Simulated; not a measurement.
# C5F3O5SiW ([W(SiF3)(CO)5]-): the cost of one run

Program: an electronic-structure code, Gaussian basis. Level of theory: the settings change from run to run. These are calculated values, not measurements.

13 further runs of the same task are left out: 3 that didn't finish, 10 set aside as unsound or not needed.

**1. The relaxed structure**

The geometry comes from an earlier relaxation with r2SCAN-D4/def2-SVP; it is a stationary point, not always the lowest conformer. W takes a core potential in def2 sets; no spin-orbit term is included.

15 atoms, charge -1, spin multiplicity 1.

Atoms are counted from 1 here; the program's logs count them from 0.

Bond lengths: W1–Si2 2.571 Å, W1–C6 2.024 Å, W1–C8 2.055 Å, W1–C10 2.053 Å, W1–C12 2.053 Å, W1–C14 2.054 Å, Si2–F3 1.645 Å, Si2–F4 1.645 Å, Si2–F5 1.645 Å, C6–O7 1.164 Å, C8–O9 1.158 Å, C10–O11 1.159 Å, C12–O13 1.159 Å, C14–O15 1.158 Å. Angles: Si2–W1–C6 179.4°, Si2–W1–C8 86.3°, Si2–W1–C10 85.6°, Si2–W1–C12 85.4°, Si2–W1–C14 86.2°, C6–W1–C8 94.1°, C6–W1–C10 94.0°, C6–W1–C12 94.1°, C6–W1–C14 94.3°, C8–W1–C10 171.9°, C8–W1–C12 89.8°, C8–W1–C14 89.6°, C10–W1–C12 89.7°, C10–W1–C14 89.8°, C12–W1–C14 171.6°, W1–Si2–F3 116.5°, W1–Si2–F4 117.5°, W1–Si2–F5 117.3° and more.

**2. wPBEh/def2-TZVPP**

Options: atoms shaken by 0.08 Å.

in.yaml reads:

```yaml
crystal:
  periodic: [false, false, false]
  atoms:
    - {symbol: W, position_ang: [0.073171, 0.065696, -0.608672]}
    - {symbol: Si, position_ang: [0.021301, -0.069561, 2.026523]}
    - {symbol: F, position_ang: [-0.916347, 1.119080, 2.680809]}
    - {symbol: F, position_ang: [1.392577, 0.161555, 2.834502]}
    - {symbol: F, position_ang: [-0.661132, -1.448598, 2.740972]}
    - {symbol: C, position_ang: [-0.021842, 0.047532, -2.549121]}
    - {symbol: O, position_ang: [0.034425, 0.041083, -3.792515]}
    - {symbol: C, position_ang: [2.114275, -0.058547, -0.354362]}
    - {symbol: O, position_ang: [3.324879, 0.030666, -0.442369]}
    - {symbol: C, position_ang: [-1.903495, 0.000431, -0.475918]}
    - {symbol: O, position_ang: [-3.127954, -0.008854, -0.353922]}
    - {symbol: C, position_ang: [0.226222, 1.948784, -0.601860]}
    - {symbol: O, position_ang: [0.130545, 3.137839, -0.345806]}
    - {symbol: C, position_ang: [-0.017692, -2.043830, -0.481208]}
    - {symbol: O, position_ang: [0.032688, -3.289632, -0.203583]}
basis:
  gaussian: {orbitals: def2-TZVPP}
total_charge: -1
hamiltonian: {xc: {name: wPBEh}}
output: {forces: true}
```

On the command line:

```sh
> dft run in.yaml --threads 4 --pin off --events-out ev --progress --plain --max-ram 9574MiB
```

Q: Estimate wall time and peak memory on 4 threads of Intel Xeon at 2.50GHz, shared host.

About 89 s, with a peak of 2.3 GiB.
